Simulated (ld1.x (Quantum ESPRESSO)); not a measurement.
# Ga: generating and testing a PAW potential

Aim: build the potential from the settings below, then test how well it stands in for the atom: other configurations, scattering, ghost states and the plane-wave cutoff that it needs.

Method: ld1.x (Quantum ESPRESSO) 7.5, PBEsol, scalar-relativistic.

## (1) Settings

Typed settings, in words:

```json
{"element": "gallium (Ga, Z = 31)", "type": "PAW", "frozen core": "[Ne]", "valence charge": "21", "reference configuration": "3s2 3p6 3d10 4s1 4p2", "partial waves": "3s (bound): rcut 0.85, rcutus 0.90 bohr; 4s (bound): rcut 0.85, rcutus 0.90 bohr; 3p (bound): rcut 0.95, rcutus 1.20 bohr; 4p (bound): rcut 0.95, rcutus 1.20 bohr; 3d (bound): rcut 1.25, rcutus 1.45 bohr; 3d channel at -1.1 Ry: rcut 1.25, rcutus 1.45 bohr", "local potential": "all-electron potential smoothed inside 1.30 bohr (lloc = -2)", "core correction": "Bessel-smoothed model core inside 0.75 bohr", "augmentation charge": "PSQ, radius 0.80 bohr"}
```

An earlier all-electron run gives the scale for the radii.

All-electron outer shells of the reference configuration (PBEsol, scalar-relativistic, ld1.x):

```
shell  level (eV)  outermost node (bohr)  outermost maximum (bohr)
   2s    -1263.07                   0.07                      0.18
   2p    -1100.09                      –                      0.15
   3s     -149.72                   0.27                      0.56
   3p     -100.62                   0.24                      0.56
   3d      -21.05                      –                      0.53
   4s      -10.06                   0.81                      1.87
   4p       -3.35                   0.87                      2.47
```

## (2) Generating the potential

Input file Ga.in:

```
 &input
   title='Ga', zed=31., rel=1, dft='PBESOL', iswitch=3,
   config='[Ar] 3d10 4s1 4p2',
   nld=3, rlderiv=1.60, eminld=-13.0, emaxld=5.0, deld=0.04
 /
 &inputp
   pseudotype=3, lpaw=.true., tm=.true., lloc=-2, rcloc=1.30,
   nlcc=.true., new_core_ps=.true., rcore=0.75,
   which_augfun='PSQ', rmatch_augfun=0.80,
   file_pseudopw='Ga.UPF', file_wfcaegen='ae.wfc', file_wfcncgen='nc.wfc', file_beta='beta', file_chi='chi', file_wfcusgen='us.wfc'
 /
6
3S  1  0   2.00   0.00  0.85  0.90  0.0
4S  2  0   1.00   0.00  0.85  0.90  0.0
3P  2  1   6.00   0.00  0.95  1.20  0.0
4P  3  1   2.00   0.00  0.95  1.20  0.0
3D  3  2  10.00   0.00  1.25  1.45  0.0
3D  3  2   0.00  -1.10  1.25  1.45  0.0
 &test
   configts(1)='3s2 3p6 3d10 4s1 4p2'
 /
```

The run is started by

```sh
$ ld1.x < Ga.in > Ga.out
```

The output, Ga.out (without the banner and most projector matrices):

```text
     Program LD1 v.7.5
     --------------------------- All-electron run ----------------------------

     Ga
     scalar relativistic calculation

     atomic number is 31.00
     dft =PBESOL   lsd =0 sic =0 latt =0  beta=0.20 tr2=1.0E-14
     Exchange-correlation= PBESOL
                           (   1   4  10   8   0   0   0)
     mesh =1205 r(mesh) = 101.09016 a.u. xmin = -7.00 dx = 0.01250
     1 Ry =  13.60569312 eV, c = 137.03599908

     n l     nl                  e(Ry)          e(Ha)          e(eV)
     1 0     1S 1( 2.00)      -751.3826      -375.6913    -10223.0808
     2 0     2S 1( 2.00)       -92.8339       -46.4169     -1263.0692
     2 1     2P 1( 6.00)       -80.8552       -40.4276     -1100.0916
     3 0     3S 1( 2.00)       -11.0040        -5.5020      -149.7177
     3 1     3P 1( 6.00)        -7.3955        -3.6977      -100.6209
     3 2     3D 1(10.00)        -1.5468        -0.7734       -21.0458
     4 0     4S 1( 1.00)        -0.7392        -0.3696       -10.0569
     4 1     4P 1( 2.00)        -0.2465        -0.1233        -3.3542

     final scf error:  7.5E-15 reached in  32 iterations

     Etot =   -3884.438386 Ry,   -1942.219193 Ha,  -52850.476640 eV

     Ekin =    3950.072783 Ry,    1975.036391 Ha,   53743.478094 eV
     Encl =   -9360.509998 Ry,   -4680.254999 Ha, -127356.226503 eV
     Eh   =    1673.805091 Ry,     836.902546 Ha,   22773.278416 eV
     Exc  =    -147.806262 Ry,     -73.903131 Ha,   -2011.006647 eV

     normalization and overlap integrals

     s(1S/1S) =  1.000000  <r> =   0.0486  <r2> =    0.0032  r(max) =   0.0319
     s(2S/2S) =  1.000000  <r> =   0.2180  <r2> =    0.0561  r(max) =   0.1833
     s(2P/2P) =  1.000000  <r> =   0.1908  <r2> =    0.0446  r(max) =   0.1464
     s(3S/3S) =  1.000000  <r> =   0.6524  <r2> =    0.4916  r(max) =   0.5647
     s(3P/3P) =  1.000000  <r> =   0.6795  <r2> =    0.5448  r(max) =   0.5647
     s(3D/3D) =  1.000000  <r> =   0.8067  <r2> =    0.8513  r(max) =   0.5305
     s(4S/4S) =  1.000000  <r> =   2.2928  <r2> =    6.1000  r(max) =   1.8748
     s(4P/4P) =  1.000000  <r> =   3.1959  <r2> =   12.2005  r(max) =   2.4683

     ------------------------ End of All-electron run ------------------------

     --------------------- Generating PAW atomic setup --------------------

      Generating local potential from pseudized AE potential:
      Matching radius rcloc =   1.3000
      Enforcing V''(0)=0 (lloc=-2)

      Local pseudo, rcloc= 1.305 Estimated cut-off energy=    18.62 Ry

      Computing core charge for nlcc:

       r > 0.75 : true rho core
      Core charge pseudized with two Bessel functions
      Integrated core pseudo-charge :   0.13
      Wfc-us  3S rcutus= 0.897  Estimated cut-off energy=    64.22 Ry
      Wfc-us  4S rcutus= 0.897  Estimated cut-off energy=   118.71 Ry
      Wfc-us  3P rcutus= 1.210  Estimated cut-off energy=    58.24 Ry
      Wfc-us  4P rcutus= 1.210  Estimated cut-off energy=   110.23 Ry
      Wfc-us  3D rcutus= 1.442  Estimated cut-off energy=    56.93 Ry
      Wfc-us  3D rcutus= 1.442  Estimated cut-off energy=    65.85 Ry

     Required augmentation: PSQ   radius:    0.800000

     Q pseudized with Bessel functions
     Expected ecutrho=     592.6856 due to l1=  2   l2=  2

     Estimated PAW energy = -614.674825 Ryd

     The PAW screened D coefficients
    -7.01761    -1.57832     0.00000     0.00000     0.00000     0.00000
    -1.57832    -0.49911     0.00000     0.00000     0.00000     0.00000
     0.00000     0.00000    -8.36199    -1.84416     0.00000     0.00000
     0.00000     0.00000    -1.84416    -1.80404     0.00000     0.00000
     0.00000     0.00000     0.00000     0.00000    -2.93469    -1.52650
     0.00000     0.00000     0.00000     0.00000    -1.52650    -0.79316

     The PAW descreened D coefficients (US)
   -11.18598    -3.01474     0.00000     0.00000     0.00000     0.00000
    -3.01474    -0.90638     0.00000     0.00000     0.00000     0.00000
     0.00000     0.00000    -4.82689    -2.44523     0.00000     0.00000
     0.00000     0.00000    -2.44523    -2.53731     0.00000     0.00000
     0.00000     0.00000     0.00000     0.00000     2.56641     1.51393
     0.00000     0.00000     0.00000     0.00000     1.51393     0.88874

     ------------------- End of pseudopotential generation -------------------

     [... the all-electron block is printed once more ...]


     Computing logarithmic derivative in   1.60365
     Computing logarithmic derivative in   1.60365
     Computing the partial wave expansion
     R is outside the sphere for l=    0 j= 0.00
     R is outside the sphere for l=    0 j= 0.00
     R is outside the sphere for l=    1 j= 0.00
     R is outside the sphere for l=    1 j= 0.00
     R is outside the sphere for l=    2 j= 0.00
     R is outside the sphere for l=    2 j= 0.00

     ---------------------- Testing the pseudopotential ----------------------

     Ga
     scalar relativistic calculation

     atomic number is 31.00   valence charge is 21.00
     dft = SLA  PW   PSX  PSC   lsd =0 sic =0 latt =0  beta=0.20 tr2=1.0E-14
     mesh =1205 r(mesh) = 101.09016 xmin = -7.00 dx = 0.01250

     n l     nl             e AE (Ry)        e PS (Ry)    De AE-PS (Ry)
     1 0     3S   1( 2.00)      -11.00405      -11.00396       -0.00009
     2 1     3P   1( 6.00)       -7.39550       -7.39541       -0.00008
     3 2     3D   1(10.00)       -1.54684       -1.54677       -0.00007
     2 0     4S   1( 1.00)       -0.73917       -0.73916       -0.00001
     3 1     4P   1( 2.00)       -0.24653       -0.24652       -0.00001

     eps = 8.4E-15  iter = 22

     Etot =   -3884.438386 Ry,   -1942.219193 Ha,  -52850.476640 eV
     Etotps =  -614.674792 Ry,    -307.337396 Ha,   -8363.076592 eV

     Ekin =     571.696743 Ry,     285.848372 Ha,    7778.330449 eV
     Encl =   -1487.318056 Ry,    -743.659028 Ha,  -20235.993053 eV
     Ehrt =     448.753008 Ry,     224.376504 Ha,    6105.595711 eV
     Ecxc =    -147.806487 Ry,     -73.903243 Ha,   -2011.009700 eV
     (Ecc =      -0.133536 Ry,      -0.066768 Ha,      -1.816854 eV)

     ---------------------- End of pseudopotential test ----------------------
```

It took 1.4 s on 1 thread of Neoverse-V2, shared host. This counts the later configuration tests of the new file too.

Partial waves on a coarse radial grid (AE all-electron, PS pseudo):

```tsv
r (bohr)	4s AE	4s PS	3s AE	3s PS
0.072	0.0385	-0.1391	-0.1379	0.4019
0.145	0.1978	-0.2649	-0.7418	0.7792
0.217	0.1039	-0.3612	-0.4315	1.0954
0.290	-0.0772	-0.4224	0.2127	1.3397
0.362	-0.2266	-0.4434	0.7834	1.4949
0.435	-0.3087	-0.4267	1.1645	1.5647
0.507	-0.3219	-0.3783	1.3464	1.5553
0.580	-0.2824	-0.3045	1.3821	1.4818
0.652	-0.2087	-0.2151	1.3220	1.3651
0.725	-0.1140	-0.1149	1.2072	1.2220
0.798	-0.0106	-0.0105	1.0679	1.0708
0.870	0.0923	0.0923	0.9255	0.9256
0.942	0.1911	0.1911	0.7891	0.7891
1.015	0.2840	0.2840	0.6628	0.6628
1.088	0.3677	0.3677	0.5512	0.5512
1.160	0.4406	0.4406	0.4559	0.4559
1.232	0.5038	0.5038	0.3748	0.3748
1.305	0.5583	0.5583	0.3056	0.3056
1.378	0.6034	0.6034	0.2482	0.2482
1.450	0.6397	0.6397	0.2014	0.2014
1.522	0.6684	0.6684	0.1629	0.1629
1.595	0.6905	0.6905	0.1311	0.1311
1.668	0.7063	0.7063	0.1052	0.1052
1.740	0.7164	0.7164	0.0845	0.0845
1.812	0.7217	0.7217	0.0679	0.0679
1.885	0.7229	0.7229	0.0542	0.0542
```

## (3) Configuration tests

Input file Ga.test.in:

```
 &input
   title='Ga', zed=31., rel=1, dft='PBESOL', iswitch=2,
   config='[Ar] 3d10 4s1 4p2'
 /
 &test
   file_pseudo='Ga.UPF', nconf=8,
   configts(1)='3s2 3p6 3d10 4s1 4p2',
   configts(2)='3s2 3p6 3d10 4s2 4p1',
   configts(3)='3s2 3p6 3d10 4s2 4p0',
   configts(4)='3s2 3p6 3d10 4s1 4p0',
   configts(5)='3s2 3p6 3d10 4s2 4p1.3',
   configts(6)='3s2 3p6 3d9 4s0 4p0',
   configts(7)='3s2 3p6 3d9 4s2 4p1',
   configts(8)='3s2 3p6 3d10 4s1 4p1'
 /
```

The run is started by

```sh
$ ld1.x < Ga.test.in > Ga.test.out
```

Ga.test.out, the pseudopotential blocks:

```text
     ---------------------- Testing the pseudopotential ----------------------

     Ga
     scalar relativistic calculation

     atomic number is 31.00   valence charge is 21.00
     dft =SLA  PW   PSX  PSC   lsd =0 sic =0 latt =0  beta=0.20 tr2=1.0E-14
     mesh =1205 r(mesh) = 101.09016 xmin = -7.00 dx = 0.01250

     n l     nl             e AE (Ry)        e PS (Ry)    De AE-PS (Ry)
     1 0     3S   1( 2.00)      -11.00405      -11.00396       -0.00009
     2 1     3P   1( 6.00)       -7.39550       -7.39541       -0.00008
     3 2     3D   1(10.00)       -1.54684       -1.54677       -0.00007
     2 0     4S   1( 1.00)       -0.73917       -0.73916       -0.00001
     3 1     4P   1( 2.00)       -0.24653       -0.24652       -0.00001

     eps = 9.2E-15  iter = 16

     Etot =   -3884.438386 Ry,   -1942.219193 Ha,  -52850.476640 eV
     Etotps =  -614.674792 Ry,    -307.337396 Ha,   -8363.076593 eV

     Ekin =     571.696743 Ry,     285.848371 Ha,    7778.330444 eV
     Encl =   -1487.318056 Ry,    -743.659028 Ha,  -20235.993050 eV
     Ehrt =     448.753008 Ry,     224.376504 Ha,    6105.595713 eV
     Ecxc =    -147.806487 Ry,     -73.903243 Ha,   -2011.009700 eV
     (Ecc =      -0.133536 Ry,      -0.066768 Ha,      -1.816854 eV)

     ---------------------- End of pseudopotential test ----------------------
```

7 tests gave no usable energy difference (3s2 3p6 3d10 4s2 4p1; 3s2 3p6 3d10 4s2 4p0; 3s2 3p6 3d10 4s1 4p0; 3s2 3p6 3d10 4s2 4p1.3; others); the test run stopped with "negative rho".

## (4) Does it scatter like the atom?

Taken from the files of the generation run. The phase is arctan(r·u′/u) with u = r·R, unwrapped, with energies in Ry. A pole is an energy at which the radial function vanishes at the test radius. The pseudo phase is shifted by a multiple of π to meet the all-electron one at the reference energy. Levels narrower than the energy grid can be missing from the poles. The last column is the largest difference on the grid between −1 and +1 Ry.

| channel | radius (bohr) | reference (Ry) | poles AE | poles PS | window around the reference with phases within 0.05 rad (Ry) | largest difference near zero (rad) |
| --- | --- | --- | --- | --- | --- | --- |
| s | 1.60 | -0.74 | -10.90 | -10.90 | the whole range | 0.000 |
| p | 1.60 | -0.25 | -7.21 | -7.21 | the whole range | 0.000 |
| d | 1.60 | -1.55 | -1.05 | -1.05 | below 4.2 | 0.000 |

Phases (rad) along the scan:

```tsv
E (Ry)	p AE	p PS	s AE	s PS
-13.00	1.381	1.381	1.363	1.363
-12.04	1.371	1.371	1.332	1.332
-11.08	1.358	1.358	-0.646	-0.645
-10.12	1.340	1.340	-1.744	-1.744
-9.16	1.311	1.311	-1.779	-1.779
-8.20	1.225	1.224	-1.802	-1.802
-7.24	-1.551	-1.551	-1.826	-1.826
-6.28	-1.761	-1.761	-1.854	-1.854
-5.32	-1.810	-1.810	-1.888	-1.888
-4.36	-1.850	-1.850	-1.935	-1.935
-3.40	-1.893	-1.893	-2.003	-2.003
-2.44	-1.950	-1.950	-2.111	-2.111
-1.48	-2.033	-2.033	-2.309	-2.309
-0.52	-2.170	-2.169	-2.724	-2.724
0.44	-2.431	-2.431	-3.469	-3.469
1.40	-2.978	-2.978	-4.060	-4.061
2.36	-3.727	-3.728	-4.342	-4.343
3.32	-4.179	-4.180	-4.487	-4.487
4.28	-4.395	-4.396	-4.574	-4.574
```

## (5) Cutoff and ghost test in a Bessel basis

A separate test, outside the generator: the pseudo-atom's Hamiltonian at the reference potential is diagonalised in spherical Bessel functions j_l(qr) that vanish at 20 bohr, with q² up to the cutoff.

All-electron valence levels (Ry): 3s -11.0040, 4s -0.7392, 3p -7.3955, 4p -0.2465, 3d -1.5468. The lowest levels of each channel (Ry) by cutoff; the last column sums, over occupied levels, occupation times the distance from the level at 400 Ry. A positive value at high cutoff is not a bound level.

```tsv
cutoff (Ry)	s #1	s #2	p #1	p #2	d #1	f #1	Σ f·Δε (mRy)
8	-7.5461	-0.4139	-3.8779	-0.0761	0.0428	0.1039	44584.2
15	-9.4000	-0.5648	-6.2670	-0.1372	-0.1699	0.1039	24142.2
30	-10.6966	-0.6956	-7.2737	-0.1792	-1.3791	0.1039	3201.9
45	-10.9530	-0.7277	-7.3843	-0.1956	-1.5415	0.1039	336.9
60	-10.9983	-0.7360	-7.3941	-0.2122	-1.5460	0.1039	100.7
90	-11.0036	-0.7389	-7.3951	-0.2450	-1.5468	0.1039	8.0
140	-11.0040	-0.7392	-7.3955	-0.2464	-1.5468	0.1039	1.3
160	-11.0041	-0.7392	-7.3955	-0.2465	-1.5468	0.1039	0.7
200	-11.0041	-0.7392	-7.3955	-0.2465	-1.5469	0.1039	0.4
400	-11.0042	-0.7392	-7.3955	-0.2465	-1.5469	0.1039	0.0
```

The sum stays within 10 mRy from 90 Ry and within 1 mRy from 160 Ry. The sum leaves out empty levels, which can need more. Ghost test: no level below the all-electron spectrum of its channel (s, p, d, f tested).

## (6) Outcome

| quantity | value |
| --- | --- |
| cutoffs for 10 and 1 mRy, occupied levels | 90 Ry and 160 Ry |
| bound ghosts | none found |
| configuration tests | no usable energy difference |
| largest phase difference near zero energy, channels read | 0.000 rad |
| lowest eigenvalue of the overlap (Bessel basis) | 0.092 (p) |
| density cutoff estimated by the generator | 593 Ry |

The test run broke off, so later configurations gave nothing; no test gave an energy difference. The potential is hard: the looser tolerance needs 90 Ry. The slowest occupied level is 4p: taken alone it needs 100 Ry to come within 1 mRy, against 80 Ry for 4s. No bound ghost shows below the valence levels. Near zero energy the phases of the channels with partial waves agree within 0.001 rad.
